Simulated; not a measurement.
# AlOs3: one candidate structure

Aim: relax AlOs3 from this start, BiF3 (D0_3) type (Fm-3m, No. 225), and see where it ends.

Method: DFT PBE, scalar-relativistic, plane waves, PAW.

## 1. The system as given

Symmetry: Fm-3m, No. 225, cubic system. Conventional cell: a = 6.310 Å, b = 6.310 Å, c = 6.310 Å, α = 90.00°, β = 90.00°, γ = 90.00°. Around Al (site symmetry m-3m) lie 8 Os at 2.73 Å. Os (site symmetry m-3m) has 8 Os at 2.73 Å as nearest neighbours. Os (site symmetry -43m) has 4 Al at 2.73 Å and 4 Os at 2.73 Å as nearest neighbours.

Coordinates:

```xyz
4
Lattice="0.0000 3.1549 3.1549 3.1549 0.0000 3.1549 3.1549 3.1549 0.0000" Properties=species:S:1:pos:R:3 pbc="T T T"
Al    0.0000    0.0000    0.0000
Os    3.1549    3.1549    3.1549
Os    1.5774    1.5774    1.5774
Os    4.7323    4.7323    4.7323
```

## 2. Quick check of gap, pressure and forces

File input.yaml:

```yaml
crystal:
  lattice:
    - [0.0, 3.1548700153, 3.1548700153]
    - [3.1548700153, 0.0, 3.1548700153]
    - [3.1548700153, 3.1548700153, 0.0]
  atoms:
    - { symbol: Al, position: [0.0, 0.0, 0.0] }
    - { symbol: Os, position: [0.5, 0.5, 0.5] }
    - { symbol: Os, position: [0.25, 0.25, 0.25] }
    - { symbol: Os, position: [0.75, 0.75, 0.75] }
basis:
  ecutwfc: 420
kpoints:
  mp_grid: { grid: [6, 6, 6] }
hamiltonian:
  xc: pbe
scf:
  occupations: { method: gaussian, width: 0.1 }
  lower_state_search: "off"
output:
  forces: true
  stress: true
  eigenvalues: true
```

Run with:

```bash
> dft run input.yaml --threads 1 --pin off --max-ram 2560MiB --backend cpu --events-out ev --progress --plain --runs-dir out
```

The log of the run, cut to the lines that bear on the results:

```text
Warning: RAYON_NUM_THREADS=1 ignored (pool sized by the plan → 1); use --threads N
[...]
Pseudopotentials: kind: paw
Pseudopotential: Al, paw, valence charge 3, recommended cutoff 420 eV (normal), Al.paw
Pseudopotential: Os, paw, valence charge 16, recommended cutoff 420 eV (normal), Os.paw
Functional definition: PBE
[...]
Crystal: 4 atoms, lattice volume = 62.802 Å³
Basis set: ecut = 420 eV, 1243 PW (Γ), exchange–correlation on 60×60×60 points (8 copies of the dense FFT grid, shifted against one another)
Bands: 31, of which v1, the nominal top of the filled ones, is band 26 counted from 1 (25 counted from 0)
Symmetry: 48 space group operations
Space group: Fm-3m (ITA 225), of the structure as read, at distance tolerance 4.0e-5 Å
[...]
SCF converged after 6 iterations
Free energy (F): -34689.817427 eV
[...]
E sigma→0 (E₀):  -34689.807021 eV
Entropy (-TS):   -0.020812 eV (-5.203 meV/atom)
Fermi energy:    19.187573 eV
[...]
--- Forces (eV/Å), atoms counted from 1 ---
  atom   1  Al    -0.00000000    -0.00000000    -0.00000000
  atom   2  Os     0.00000000    -0.00000000     0.00000000
  atom   3  Os     0.00000000    -0.00000000    -0.00000000
  atom   4  Os     0.00000000     0.00000000    -0.00000000
[...]
--- Stress (GPa, compression-positive) ---
      -21.124170      -0.000000      -0.000000
       -0.000000     -21.124170       0.000000
       -0.000000      -0.000000     -21.124170
  P = ⅓ Tr σ = -21.1242 GPa (-211.242 kbar)
--- Band table (eV; the first three rows and the last of 16) ---
[...]
```

Wall time 1.5 s (1 thread of Arm Neoverse V2, shared host); peak memory 0.31 GiB.

From the probe: pressure -21.1 GPa, largest force 0.00 eV/Å, gap on this mesh none (metal). With stress or forces this large, a rough relaxation on a coarse mesh goes ahead of the careful one.

## 3. Coarse relaxation

Edit input.yaml of step 2 so:

```diff
@@ -23 +23,6 @@
   eigenvalues: true
+relax:
+  adjacent_minimum: "off"
+  f_tol: 0.04
+  max_steps: 70
+  cell: { stress_tol: 0.4 }
```

Run with:

```bash
> dft run input.yaml --threads 1 --pin off --max-ram 2560MiB --backend cpu --events-out ev --progress --plain --runs-dir out
```

The log of the run:

```text
Warning: RAYON_NUM_THREADS=1 ignored (pool sized by the plan → 1); use --threads N
Engine: dft, aarch64-unknown-linux-gnu
Pseudopotentials: kind: paw
Pseudopotential: Al, paw, valence charge 3, recommended cutoff 420 eV (normal), Al.paw
Pseudopotential: Os, paw, valence charge 16, recommended cutoff 420 eV (normal), Os.paw
Functional definition: PBE
  parameter kappa = 0.804
  parameter beta = 0.06672455060314922
  exchange = pbe_x(kappa = kappa, mu = beta*pi^2/3)
  correlation = pbe_c(beta = beta)
Crystal: 4 atoms, lattice volume = 62.802 Å³
Basis set: ecut = 420 eV, 1243 PW (Γ), exchange–correlation on 60×60×60 points (8 copies of the dense FFT grid, shifted against one another)
Bands: 31, of which v1, the nominal top of the filled ones, is band 26 counted from 1 (25 counted from 0)
Symmetry: 48 space group operations
Space group: Fm-3m (ITA 225), of the structure as read, at distance tolerance 4.0e-5 Å
k-points: 16 of 216
Non-local potential: Al, projectors of the file, l = 0: 2, l = 1: 2, l = 2: 1
Non-local potential: Os, projectors of the file, l = 0: 3, l = 1: 2, l = 2: 2, l = 3: 1
PAW form: soft (Blöchl's): semilocal exchange-correlation on the pseudo side does not see the compensation charge
PAW one-centre angular grid: Al, 110 points (default); XC on 64 Gauss nodes
PAW one-centre angular grid: Os, 590 points (default); XC on 64 Gauss nodes
Initial density: superposition of atomic densities (neutral atoms: chi_scale 0, normalization atom), corrected by the library's trained network
Initial wavefunctions: pseudopotential atomic-orbital guess
Functional: x = pbe(κ = 0.804, μ = 0.2195149727645171), c = pbe(β = 0.06672455060314922)
SCF iter   1: F=—  HF=-34689.814803 eV  |F-HF|=—  |Δ(HF+E_count)|=         —  Δρ=6.65e-3  dr2=8.11e-3  ethr=1.77e-3  ⟨swp⟩=5.2  Hψ=1704  notcnv=0
preconditioner: auto → Kerker (q_TF=auto, 2.635 Å⁻¹)  [metal: Δε(μ)=0.060 eV  Ē_g=5.173 eV  σ=0.100 eV  W_gap=0.32  n_scr=14 (ndim 8)  ℏωp=24.3 eV  f_vac=0.000  D(μ)=4.07/eV (n_scr^D=50)]
SCF iter   2: F=—  HF=-34689.816891 eV  |F-HF|=—  |Δ(HF+E_count)|=   2.09e-3  Δρ=3.64e-3  dr2=2.49e-3  ethr=1.59e-5  ⟨swp⟩=2.1  Hψ=752  notcnv=0
SCF iter   3: F=—  HF=-34689.817399 eV  |F-HF|=—  |Δ(HF+E_count)|=   5.07e-4  Δρ=2.77e-4  dr2=2.71e-5  ethr=4.88e-6  ⟨swp⟩=2.1  Hψ=701  notcnv=0
SCF iter   4: F=—  HF=-34689.817427 eV  |F-HF|=—  |Δ(HF+E_count)|=   2.87e-5  Δρ=6.48e-5  dr2=2.35e-6  ethr=5.32e-8  ⟨swp⟩=2.9  Hψ=981  notcnv=0
SCF iter   5: F=—  HF=-34689.817427 eV  |F-HF|=—  |Δ(HF+E_count)|=   3.31e-7  Δρ=1.83e-5  dr2=1.31e-7  ethr=4.61e-9  ⟨swp⟩=2.3  Hψ=668  notcnv=0
SCF iter   6: F=-34689.817427 eV  HF=-34689.817427 eV  |F-HF|=2.40e-10  |Δ(HF+E_count)|=  5.89e-10  Δρ=2.27e-6  dr2=1.77e-9  ethr=1.96e-10  ⟨swp⟩=4.9  Hψ=1472  notcnv=0
SCF 1 converged in 6 iterations: F = -34689.817427 eV  dr2 = 1.77e-9
relax step   1: F+E_penalty+E_count = -34689.81742703 eV  Δ(F+E_penalty+E_count) = +0.000e0 eV  max|allowed force component| = 3.007e-17 eV/Å  Δτ_max = 0.0000 Å  P = -21.124 GPa  Ω = 62.802 Å³  (6 SCF iters, dr2 threshold 1.00e-7 eV, accepted)
Crystal: 4 atoms, lattice volume = 54.058 Å³
Basis set: ecut = 420 eV, 1067 PW (Γ), exchange–correlation on 60×60×60 points (8 copies of the dense FFT grid, shifted against one another)
Initial density: handed on by an earlier stage of this run
Initial wavefunctions: those handed on with the density
iter 1 solved again at ethr=4.47e-5 eV; its pass at ethr=3.10e-3 eV (dr2=2.28e-2 eV) is discarded
SCF iter   1: F=—  HF=-34690.005707 eV  |F-HF|=—  |Δ(HF+E_count)|=         —  Δρ=7.49e-3  dr2=2.33e-2  ethr=4.47e-5  ⟨swp⟩=1.6  Hψ=2623  notcnv=0
preconditioner: auto → Kerker (q_TF=auto, 2.702 Å⁻¹)  [metal: Δε(μ)=0.081 eV  Ē_g=6.226 eV  σ=0.100 eV  W_gap=0.43  n_scr=14 (ndim 8)  ℏωp=26.2 eV  f_vac=0.000  D(μ)=3.18/eV (n_scr^D=26)]
SCF iter   2: F=—  HF=-34689.999416 eV  |F-HF|=—  |Δ(HF+E_count)|=   6.29e-3  Δρ=4.23e-3  dr2=6.72e-3  ethr=4.47e-5  ⟨swp⟩=2.1  Hψ=595  notcnv=0
SCF iter   3: F=—  HF=-34689.997963 eV  |F-HF|=—  |Δ(HF+E_count)|=   1.45e-3  Δρ=5.69e-4  dr2=1.04e-4  ethr=1.32e-5  ⟨swp⟩=2.0  Hψ=697  notcnv=0
SCF iter   4: F=—  HF=-34689.998011 eV  |F-HF|=—  |Δ(HF+E_count)|=   4.78e-5  Δρ=7.67e-5  dr2=1.93e-6  ethr=2.03e-7  ⟨swp⟩=2.2  Hψ=725  notcnv=0
iter 5 did not close the SCF: its close was put off for the readings that it lacked (scf_convergence_deferred on its scf_iter line)
SCF iter   5: F=-34689.998011 eV  HF=-34689.998011 eV  |F-HF|=1.27e-8  |Δ(HF+E_count)|=   2.70e-7  Δρ=1.43e-5  dr2=5.87e-8  ethr=3.78e-9  ⟨swp⟩=1.9  Hψ=740  notcnv=0
SCF iter   6: F=-34689.998011 eV  HF=-34689.998011 eV  |F-HF|=1.46e-11  |Δ(HF+E_count)|=   8.19e-9  Δρ=1.58e-6  dr2=6.32e-10  ethr=1.15e-10  ⟨swp⟩=2.1  Hψ=1434  notcnv=0
SCF 2 converged in 6 iterations: F = -34689.998011 eV  dr2 = 6.32e-10
relax step   2: F+E_penalty+E_count = -34689.99801080 eV  Δ(F+E_penalty+E_count) = -1.806e-1 eV  max|allowed force component| = 1.110e-16 eV/Å  Δτ_max = 0.0000 Å  P = +20.588 GPa  Ω = 54.058 Å³  energy of the carried Pulay correction = +3.821e-3 eV  (6 SCF iters, dr2 threshold 4.00e-7 eV, accepted)
Crystal: 4 atoms, lattice volume = 58.047 Å³
Basis set: ecut = 420 eV, 1139 PW (Γ), exchange–correlation on 60×60×60 points (8 copies of the dense FFT grid, shifted against one another)
iter 1 solved again at ethr=1.08e-5 eV; its pass at ethr=3.10e-3 eV (dr2=5.49e-3 eV) is discarded
SCF iter   1: F=—  HF=-34690.198809 eV  |F-HF|=—  |Δ(HF+E_count)|=         —  Δρ=3.51e-3  dr2=5.50e-3  ethr=1.08e-5  ⟨swp⟩=1.0  Hψ=2207  notcnv=0
preconditioner: auto → Kerker (q_TF=auto, 2.670 Å⁻¹)  [metal: Δε(μ)=0.043 eV  Ē_g=5.695 eV  σ=0.100 eV  W_gap=0.24  n_scr=14 (ndim 8)  ℏωp=25.3 eV  f_vac=0.000  D(μ)=3.78/eV (n_scr^D=50)]
SCF iter   2: F=—  HF=-34690.197550 eV  |F-HF|=—  |Δ(HF+E_count)|=   1.26e-3  Δρ=2.03e-3  dr2=1.73e-3  ethr=1.08e-5  ⟨swp⟩=1.3  Hψ=503  notcnv=0
SCF iter   3: F=—  HF=-34690.197243 eV  |F-HF|=—  |Δ(HF+E_count)|=   3.07e-4  Δρ=2.74e-4  dr2=2.63e-5  ethr=3.39e-6  ⟨swp⟩=2.1  Hψ=701  notcnv=0
SCF iter   4: F=—  HF=-34690.197302 eV  |F-HF|=—  |Δ(HF+E_count)|=   5.90e-5  Δρ=4.66e-5  dr2=1.06e-6  ethr=5.16e-8  ⟨swp⟩=2.6  Hψ=858  notcnv=0
iter 5 did not close the SCF: its close was put off for the readings that it lacked (scf_convergence_deferred on its scf_iter line)
SCF iter   5: F=-34690.197301 eV  HF=-34690.197301 eV  |F-HF|=2.76e-8  |Δ(HF+E_count)|=   3.30e-7  Δρ=1.10e-5  dr2=5.18e-8  ethr=2.07e-9  ⟨swp⟩=2.8  Hψ=922  notcnv=0
SCF iter   6: F=-34690.197301 eV  HF=-34690.197301 eV  |F-HF|=8.22e-10  |Δ(HF+E_count)|=   1.25e-8  Δρ=2.58e-6  dr2=2.50e-9  ethr=1.02e-10  ⟨swp⟩=2.0  Hψ=1498  notcnv=0
SCF 3 converged in 6 iterations: F = -34690.197301 eV  dr2 = 2.50e-9
relax step   3: F+E_penalty+E_count = -34690.19730125 eV  Δ(F+E_penalty+E_count) = -1.993e-1 eV  max|allowed force component| = 7.633e-17 eV/Å  Δτ_max = 0.0000 Å  P = -2.903 GPa  Ω = 58.047 Å³  energy of the carried Pulay correction = +2.009e-3 eV  (6 SCF iters, dr2 threshold 4.00e-7 eV, accepted)
Crystal: 4 atoms, lattice volume = 57.471 Å³
iter 1 solved again at ethr=2.40e-7 eV; its pass at ethr=3.10e-3 eV (dr2=1.23e-4 eV) is discarded
SCF iter   1: F=—  HF=-34690.202904 eV  |F-HF|=—  |Δ(HF+E_count)|=         —  Δρ=5.00e-4  dr2=1.15e-4  ethr=2.40e-7  ⟨swp⟩=2.0  Hψ=2191  notcnv=0
preconditioner: auto → Kerker (q_TF=auto, 2.675 Å⁻¹)  [metal: Δε(μ)=0.047 eV  Ē_g=5.770 eV  σ=0.100 eV  W_gap=0.26  n_scr=14 (ndim 8)  ℏωp=25.5 eV  f_vac=0.000  D(μ)=3.65/eV (n_scr^D=26)]
SCF iter   2: F=—  HF=-34690.202922 eV  |F-HF|=—  |Δ(HF+E_count)|=   1.85e-5  Δρ=2.84e-4  dr2=3.37e-5  ethr=2.26e-7  ⟨swp⟩=1.9  Hψ=563  notcnv=0
SCF iter   3: F=—  HF=-34690.202916 eV  |F-HF|=—  |Δ(HF+E_count)|=   6.64e-6  Δρ=3.88e-5  dr2=5.52e-7  ethr=6.60e-8  ⟨swp⟩=2.0  Hψ=701  notcnv=0
iter 4 did not close the SCF: its close was put off for the readings that it lacked (scf_convergence_deferred on its scf_iter line)
SCF iter   4: F=-34690.202916 eV  HF=-34690.202916 eV  |F-HF|=2.25e-9  |Δ(HF+E_count)|=   6.48e-8  Δρ=5.42e-6  dr2=1.05e-8  ethr=1.08e-9  ⟨swp⟩=2.2  Hψ=706  notcnv=0
iter 5 did not close the SCF: its close was put off for the readings that it lacked (scf_convergence_deferred on its scf_iter line)
SCF iter   5: F=-34690.202916 eV  HF=-34690.202916 eV  |F-HF|=5.09e-11  |Δ(HF+E_count)|=   1.71e-9  Δρ=1.09e-6  dr2=3.64e-10  ethr=2.06e-11  ⟨swp⟩=1.1  Hψ=510  notcnv=0
SCF iter   6: F=-34690.202916 eV  HF=-34690.202916 eV  |F-HF|=7.28e-12  |Δ(HF+E_count)|=  1.46e-11  Δρ=1.16e-7  dr2=4.98e-12  ethr=1.00e-12  ⟨swp⟩=1.0  Hψ=1057  notcnv=0
SCF 4 converged in 6 iterations: F = -34690.202916 eV  dr2 = 4.98e-12
relax step   4: F+E_penalty+E_count = -34690.20291575 eV  Δ(F+E_penalty+E_count) = -5.615e-3 eV  max|allowed force component| = 9.483e-17 eV/Å  Δτ_max = 0.0000 Å  P = -0.055 GPa  Ω = 57.471 Å³  energy of the carried Pulay correction = +2.263e-3 eV  (6 SCF iters, dr2 threshold 4.00e-7 eV, accepted)
Initial wavefunctions: pseudopotential atomic-orbital guess (no wavefunctions were taken with the density)
iter 1 solved again at ethr=4.47e-8 eV; its pass at ethr=3.10e-3 eV (dr2=2.28e-5 eV) is discarded
SCF iter   1: F=—  HF=-34690.200224 eV  |F-HF|=—  |Δ(HF+E_count)|=         —  Δρ=2.51e-4  dr2=5.44e-6  ethr=4.47e-8  ⟨swp⟩=3.0  Hψ=3012  notcnv=0
preconditioner: auto → Kerker (q_TF=auto, 2.675 Å⁻¹)  [metal: Δε(μ)=0.047 eV  Ē_g=5.769 eV  σ=0.100 eV  W_gap=0.26  n_scr=14 (ndim 8)  ℏωp=25.5 eV  f_vac=0.000  D(μ)=3.66/eV (n_scr^D=26)]
SCF iter   2: F=—  HF=-34690.200275 eV  |F-HF|=—  |Δ(HF+E_count)|=   5.09e-5  Δρ=1.33e-4  dr2=1.44e-6  ethr=1.07e-8  ⟨swp⟩=1.0  Hψ=496  notcnv=0
SCF iter   3: F=—  HF=-34690.200271 eV  |F-HF|=—  |Δ(HF+E_count)|=   3.81e-6  Δρ=4.35e-6  dr2=2.54e-9  ethr=2.81e-9  ⟨swp⟩=3.0  Hψ=901  notcnv=0
iter 4 did not close the SCF: its close was put off for the readings that it lacked (scf_convergence_deferred on its scf_iter line)
SCF iter   4: F=-34690.200271 eV  HF=-34690.200271 eV  |F-HF|=3.64e-11  |Δ(HF+E_count)|=   2.37e-9  Δρ=1.10e-6  dr2=3.25e-10  ethr=4.99e-12  ⟨swp⟩=2.0  Hψ=900  notcnv=0
iter 5 did not close the SCF: its close was put off for the readings that it lacked (scf_convergence_deferred on its scf_iter line)
SCF iter   5: F=-34690.200271 eV  HF=-34690.200271 eV  |F-HF|=7.28e-12  |Δ(HF+E_count)|=  5.82e-11  Δρ=1.01e-7  dr2=4.78e-12  ethr=1.00e-12  ⟨swp⟩=1.0  Hψ=496  notcnv=0
SCF iter   6: F=-34690.200271 eV  HF=-34690.200271 eV  |F-HF|=7.28e-12  |Δ(HF+E_count)|=  7.28e-12  Δρ=2.45e-8  dr2=5.31e-13  ethr=1.00e-12  ⟨swp⟩=1.0  Hψ=1056  notcnv=0
SCF 5 converged in 6 iterations: F = -34690.200271 eV  dr2 = 5.31e-13
relax step   5: F+E_penalty+E_count = -34690.20027101 eV  Δ(F+E_penalty+E_count) = +2.645e-3 eV  max|allowed force component| = 7.864e-17 eV/Å  Δτ_max = 0.0000 Å  P = -0.030 GPa  Ω = 57.471 Å³  stress off target by 3.02e-2 GPa  SCF on the basis re-selected at this cell (its energy is not comparable with the rows above)  (6 SCF iters)
basis re-selected at this cell: Δ(F+E_penalty+E_count) = +2.645e-3 eV, ΔP = +0.025 GPa vs the last step (what re-selecting the basis moved, of the pressure what is left beyond the Pulay correction that the steps carried, after the strain that the cell walked since its last selection, with what the two solves' SCF thresholds leave and, on support functions, any second-order correction that the steps lacked; it is no measure of the basis error at this ecutwfc). This SCF's stress stands 3.02e-2 GPa from its target on what of the cell is left free (relax.cell.stress_tol is 4.00e-1 GPa) and its largest allowed force component is 7.86e-17 eV/Å (relax.f_tol is 4.00e-2 eV/Å): within both
SCF converged after 6 iterations
Free energy (F): -34690.200271 eV
Harris-Foulkes:  -34690.200271 eV  (|F-HF|=7.28e-12)
Internal energy: -34690.181963 eV  (E = F + TS)
E sigma→0 (E₀):  -34690.191117 eV
Entropy (-TS):   -0.018308 eV (-4.577 meV/atom)
Fermi energy:    21.415633 eV
--- Per-component energies (eV) ---
  E_band       = -366.479034
  E_kinetic    = 1714.189895
  E_local      = -3335.650604  (includes V_loc(G=0)·N_el)
  E_nonlocal   = 3.922171
  E_hartree    = 1382.956530
  E_xc         = -840.603844
  E_vxc        = -881.997072  (∫ρ·V_xc dr)
  E_paw        = -27503.220823  (= ΣΔE_a)
  E_vpaw       = -632.856306  (= ΣTr[D̂ρ^β])
  E_aug_tail   = -0.000204  (compensation charges beyond the density's cutoff)
  E_ewald      = -6111.775083
  E_smearing   = -0.018308  (= −TS)
  E_closure    = 0.000000  (closes the sum)
  Σ components = -34690.200271   (vs F -34690.200271, Δ=0.00e0)
--- Forces (eV/Å), atoms counted from 1 ---
  atom   1  Al    -0.00000000     0.00000000     0.00000000
  atom   2  Os     0.00000000     0.00000000     0.00000000
  atom   3  Os     0.00000000     0.00000000    -0.00000000
  atom   4  Os    -0.00000000    -0.00000000     0.00000000
  max |Σ_I F_I| component: 6.48e-17 eV/Å
--- Stress (GPa, compression-positive) ---
       -0.030190       0.000000      -0.000000
        0.000000      -0.030190       0.000000
        0.000000       0.000000      -0.030190
  P = ⅓ Tr σ = -0.0302 GPa (-0.302 kbar)
--- Band table (eV; the first three rows and the last of 16) ---
  k-point 0: bands = ["-65.2195", "-65.0787", "-65.0662", "-24.8298", "-24.8298", "-24.8298", "-24.6156", "-24.6156", "-24.6156", "-24.2952", "-24.2952", "-24.2952", "10.1389", "15.1461", "15.1461", "16.0279", "16.0279", "16.0279", "17.4397", "17.4397", "17.4397", "21.0442", "21.0442", "21.0442", "21.6801", "21.6801", "22.2271", "22.2271", "24.1819", "26.7723", "26.7723"]
  k-point 1: bands = ["-65.2146", "-65.0799", "-65.0699", "-24.8526", "-24.8526", "-24.8517", "-24.5948", "-24.5948", "-24.5594", "-24.3318", "-24.2931", "-24.2931", "10.5839", "15.2201", "15.2201", "15.6565", "16.3043", "16.3043", "17.3377", "17.4169", "17.4169", "20.1764", "20.4567", "20.4567", "21.5806", "21.5806", "22.2828", "22.2828", "24.9119", "25.6340", "27.0061"]
  k-point 2: bands = ["-65.2039", "-65.0839", "-65.0768", "-24.8889", "-24.8889", "-24.8527", "-24.5630", "-24.5630", "-24.5185", "-24.3755", "-24.2882", "-24.2882", "11.8005", "15.0161", "15.5162", "15.5162", "16.4677", "16.6297", "16.6297", "17.6291", "17.6291", "19.3218", "19.3922", "19.3922", "21.4937", "21.4937", "21.9876", "21.9876", "23.1406", "26.0030", "27.3652"]
  k-point 15: bands = ["-65.1894", "-65.0892", "-65.0862", "-24.9938", "-24.9259", "-24.7705", "-24.6414", "-24.4651", "-24.4573", "-24.3859", "-24.3054", "-24.2819", "13.5585", "14.3652", "14.6387", "15.3984", "16.9240", "16.9468", "17.2464", "17.7389", "18.2721", "18.5891", "19.8215", "19.8967", "20.3356", "21.0999", "21.3172", "21.6712", "22.5807", "22.6605", "23.0310"]
--- Relaxed structure (4 steps of the walk, 4 accepted, 1 SCFs on fresh bases) ---
  F+E_penalty+E_count = -34690.20027101 eV   max|allowed force component| = 7.864e-17 eV/Å   (the final SCF, on the basis selected at the relaxed cell)
  cell:  # Å, volume = 57.4713 Å³
    - [-8.248133378538403e-34, 3.0629526264593205, 3.0629526264593205]
    - [3.0629526264593205, 8.916900060453954e-35, 3.0629526264593205]
    - [3.0629526264593205, 3.0629526264593205, -9.872283313735202e-35]
  atoms:
    - { symbol: Al, position: [7.34164658964558e-35, -6.952158774901897e-35, -6.528888853777387e-35] }
    - { symbol: Os, position: [0.5, 0.5, 0.5] }
    - { symbol: Os, position: [0.25, 0.25, 0.25] }
    - { symbol: Os, position: [0.7499999999999999, 0.7499999999999999, 0.7499999999999999] }
```

Run time: 7.8 s. Hardware: 1 thread of Arm Neoverse V2, shared host; peak memory 0.32 GiB.

Relaxation path:

| step | E - E(step 1) (eV/cell) | largest force component (eV/Å) | pressure (GPa) | volume (Å³) |
| --- | --- | --- | --- | --- |
| 1 | 0.0000 | 0.0000 | -21.12 | 62.80 |
| 2 | -0.1806 | 0.0000 | 20.59 | 54.06 |
| 3 | -0.3799 | 0.0000 | -2.90 | 58.05 |
| 4 | -0.3855 | 0.0000 | -0.05 | 57.47 |
| 5 | -0.3828 | 0.0000 | -0.03 | 57.47 |

Step 1 is the start. Step 5 repeats the geometry before it on a plane-wave basis chosen anew for that cell, so its energy need not be comparable with the rows above.

Lengths and angles in the start's conventional setting:

|  | before | after | change |
| --- | --- | --- | --- |
| a (Å) | 6.310 | 6.126 | -2.9 % |
| b (Å) | 6.310 | 6.126 | -2.9 % |
| c (Å) | 6.310 | 6.126 | -2.9 % |
| volume (Å³/atom) | 15.70 | 14.37 | -8.5 % |
| shortest distance (Å) | 2.732 | 2.653 | -2.9 % |
| space group (0.01 Å) | Fm-3m | Fm-3m | same |

Forces and stress were held to the start's 48 operations: a distortion of lower symmetry was not tested.

(Part 1 of 3 ends here.)
